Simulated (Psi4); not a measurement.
# GeSiH5 (SMILES [SiH2][GeH3]): UPBE/cc-pVDZ

What is the vertical ionisation energy of GeSiH5 at UPBE/cc-pVDZ? 

Program for the calculation: Psi4 1.11.

## 1. Starting point

GeSiH5: 7 atoms, total charge 0, spin state doublet. As SMILES, `[SiH2][GeH3]`. The shape is that of a PBE0-D4/def2-TZVP optimisation.

Bond lengths: Si1–Ge2 2.370 Å, Si1–H3 1.489 Å, Si1–H4 1.489 Å, Ge2–H5 1.537 Å, Ge2–H6 1.541 Å, Ge2–H7 1.537 Å. Angles: Si1–Ge2–H5 109.6°, Si1–Ge2–H6 112.0°, Si1–Ge2–H7 109.7°, Ge2–Si1–H3 113.4°, Ge2–Si1–H4 113.3°, H5–Ge2–H6 108.4°, H5–Ge2–H7 108.7°, H6–Ge2–H7 108.4°, H3–Si1–H4 109.6°.

## 2. A single-point energy at UPBE/cc-pVDZ

calc.py reads:

```python
import psi4

psi4.set_memory('1600 MB')
psi4.set_num_threads(1)
psi4.core.set_output_file('psi4.out', False)

molecule = psi4.geometry("""
0 2
Si    -0.094700    -1.423600    -0.163400
Ge     0.288700     0.914700    -0.097700
H      0.173200    -2.103400     1.133900
H     -1.456400    -1.784700    -0.645400
H      0.037100     1.517100    -1.489000
H     -0.633800     1.622900     0.913200
H      1.746900     1.189100     0.302700
symmetry c1
""")

options = {'basis': 'cc-pVDZ', 'reference': 'uks', 'puream': True, 'scf_type': 'pk', 'dft_radial_points': 99, 'dft_spherical_points': 590, 'maxiter': 100}
psi4.set_options(options)

e_tot, wfn = psi4.energy('pbe', molecule=molecule, return_wfn=True)
print(f'pbe energy: {e_tot:.10f} Eh')
```

Launch:

```
$ python calc.py
```

psi4.out:

```text
[...]
  Running in c1 symmetry.
[...]
  Nuclear repulsion =  161.873842239471173
[...]
  Multiplicity = 2
[...]
  Nalpha       = 26
  Nbeta        = 25
[...]
    Number of basis functions: 70
[...]
   @UKS iter   1: -2368.04298657663321   -2.51685e+00   1.74139e-02 ADIIS/DIIS
[...]
   @UKS iter   9: -2368.92655115452317   -1.52363e-08   3.66740e-07 DIIS
[...]
   @S^2 Observed:                7.530568966E-01
[...]
    Orbital Energies [Eh]
    ---------------------
    Alpha Occupied:
       1A   -397.099657     2A    -65.433930     3A    -49.209734
       4A    -43.824159     5A    -43.823812     6A    -43.823792
       7A     -5.992091     8A     -5.067882     9A     -4.206862
      10A     -4.206065    11A     -4.206041    12A     -3.482571
      13A     -3.477799    14A     -3.477523    15A     -1.108307
      16A     -1.108182    17A     -1.107549    18A     -1.105904
      19A     -1.105754    20A     -0.525238    21A     -0.456621
      22A     -0.326056    23A     -0.311474    24A     -0.299743
      25A     -0.274008    26A     -0.189092
    Alpha Virtual:
[...]
  @UKS Final Energy: -2368.92655115452317
   => Energetics <=
    Nuclear Repulsion Energy =            161.8738422394711733
    One-Electron Energy =               -3620.3733763523400739
    Two-Electron Energy =                1190.7797612448662221
    DFT Exchange-Correlation Energy =    -101.2067782865206595
    Empirical Dispersion Energy =           0.0000000000000000
    VV10 Nonlocal Energy =                  0.0000000000000000
    Total Energy =                      -2368.9265511545231675
  UHF NO Occupations:
  HONO-2 :   24  A 1.9997015
  HONO-1 :   25  A 1.9990628
[...]
 Multipole Moments:
 ------------------------------------------------------------------------------------
     Multipole            Electronic (a.u.)      Nuclear  (a.u.)        Total (a.u.)
 ------------------------------------------------------------------------------------
 L = 1.  Multiply by 2.5417464519 to convert [e a0] to [Debye]
 Dipole X            :          2.0205679           -2.0235143           -0.0029464
 Dipole Y            :          6.9929529           -6.9605561            0.0323968
 Dipole Z            :         -0.5999117            0.6092153            0.0093036
 Magnitude           :                                                    0.0338348
[...]
```

On the terminal:

```text
pbe energy: -2368.9265511545 Eh
```

Run time: 15 s. Hardware: 1 thread of AMD EPYC 9R45 (Zen 5), shared host; peak memory 1.2 GiB.

## 3. The singlet cation at the same level

calc.py reads:

```python
import psi4

psi4.set_memory('1600 MB')
psi4.set_num_threads(1)
psi4.set_output_file('geh5si.out', False)

m = psi4.geometry("""
1 1
Si    -0.094700    -1.423600    -0.163400
Ge     0.288700     0.914700    -0.097700
H      0.173200    -2.103400     1.133900
H     -1.456400    -1.784700    -0.645400
H      0.037100     1.517100    -1.489000
H     -0.633800     1.622900     0.913200
H      1.746900     1.189100     0.302700
units angstrom
symmetry c1
""")

psi4.set_options({
    'basis': 'cc-pVDZ',
    'reference': 'rks',
    'puream': True,
    'scf_type': 'pk',
    'dft_radial_points': 99,
    'dft_spherical_points': 590,
})

energy_value, wavefunction = psi4.energy('pbe', molecule=m, return_wfn=True)
print(f'total energy {energy_value:.8f} hartree = {energy_value * 27.211386:.5f} eV')
for k, v in sorted(psi4.core.scalar_variables().items()):
    print(f'{k:45s} {v:18.10f}')
```

Launch:

```
$ python calc.py
```

geh5si.out:

```text
[...]
  Running in c1 symmetry.
[...]
  Nuclear repulsion =  161.873842239471173
[...]
  Multiplicity = 1
[...]
  Nalpha       = 25
  Nbeta        = 25
[...]
    Number of basis functions: 70
[...]
   @RKS iter   1: -2367.76579265519695   -2.23966e+00   1.72638e-02 DIIS/ADIIS
[...]
   @RKS iter  10: -2368.62318118792882   -9.38885e-08   5.31364e-07 DIIS
[...]
    Orbital Energies [Eh]
    ---------------------
    Doubly Occupied:
       1A   -397.305565     2A    -65.727118     3A    -49.415921
       4A    -44.031008     5A    -44.029779     6A    -44.029452
       7A     -6.198289     8A     -5.355874     9A     -4.415526
      10A     -4.411530    11A     -4.410410    12A     -3.775747
      13A     -3.762974    14A     -3.762784    15A     -1.315718
      16A     -1.315457    17A     -1.313856    18A     -1.311087
      19A     -1.310522    20A     -0.746697    21A     -0.677260
      22A     -0.554996    23A     -0.512688    24A     -0.491331
      25A     -0.490063
[...]
  @RKS Final Energy: -2368.62318118792882
   => Energetics <=
    Nuclear Repulsion Energy =            161.8738422394711733
    One-Electron Energy =               -3608.8720378021989745
    Two-Electron Energy =                1179.3016087138321382
    DFT Exchange-Correlation Energy =    -100.9265943390330875
    Empirical Dispersion Energy =           0.0000000000000000
    VV10 Nonlocal Energy =                  0.0000000000000000
    Total Energy =                      -2368.6231811879288216
[...]
 Multipole Moments:
 ------------------------------------------------------------------------------------
     Multipole            Electronic (a.u.)      Nuclear  (a.u.)        Total (a.u.)
 ------------------------------------------------------------------------------------
 L = 1.  Multiply by 2.5417464519 to convert [e a0] to [Debye]
 Dipole X            :          1.7592496           -2.0235143           -0.2642647
 Dipole Y            :          5.0800114           -6.9605561           -1.8805448
 Dipole Z            :         -0.6987863            0.6092153           -0.0895710
 Magnitude           :                                                    1.9011332
[...]
```

On the terminal:

```text
total energy -2368.62318119 hartree = -64453.51967 eV
CURRENT ENERGY                                  -2368.6231811879
CURRENT REFERENCE ENERGY                        -2368.6231811879
DD SOLVATION ENERGY                                 0.0000000000
DFT FUNCTIONAL TOTAL ENERGY                     -2368.6231811879
DFT TOTAL ENERGY                                -2368.6231811879
DFT VV10 ENERGY                                     0.0000000000
DFT XC ENERGY                                    -100.9265943390
GRID ELECTRONS ALPHA                               24.9999999996
GRID ELECTRONS BETA                                24.9999999996
GRID ELECTRONS TOTAL                               49.9999999991
NUCLEAR REPULSION ENERGY                          161.8738422395
ONE-ELECTRON ENERGY                             -3608.8720378022
PCM POLARIZATION ENERGY                             0.0000000000
PE ENERGY                                           0.0000000000
SCF ITERATION ENERGY                            -2368.6231811879
SCF ITERATIONS                                     10.0000000000
SCF TOTAL ENERGY                                -2368.6231811879
TWO-ELECTRON ENERGY                              1179.3016087138
XC GRID RADIAL POINTS                              99.0000000000
XC GRID SPHERICAL POINTS                          590.0000000000
XC GRID TOTAL POINTS                           387733.0000000000
```

Wall time 13 s (1 thread of AMD EPYC 9R45 (Zen 5), shared host); peak memory 1.2 GiB.

## 4. Results

Level: UPBE/cc-pVDZ.

```
                                          quantity           value
                      doublet GeSiH5: total energy  -2368.92655 Eh
                     doublet GeSiH5: dipole moment          0.09 D
doublet GeSiH5: HOMO energy (highest over α and β)        -5.15 eV
 doublet GeSiH5: LUMO energy (lowest over α and β)        -3.51 eV
                              doublet GeSiH5: ⟨S²⟩           0.753
                      singlet cation: total energy  -2368.62318 Eh
                       singlet cation: HOMO energy       -13.34 eV
                       singlet cation: LUMO energy       -11.17 eV
                     singlet cation: HOMO–LUMO gap         2.17 eV
vertical ionisation energy (to the singlet cation)        8.255 eV
```

The vertical ionisation energy comes to 8.26 eV (796 kJ/mol). Only the singlet of the ionised species was computed; a triplet could lie lower.
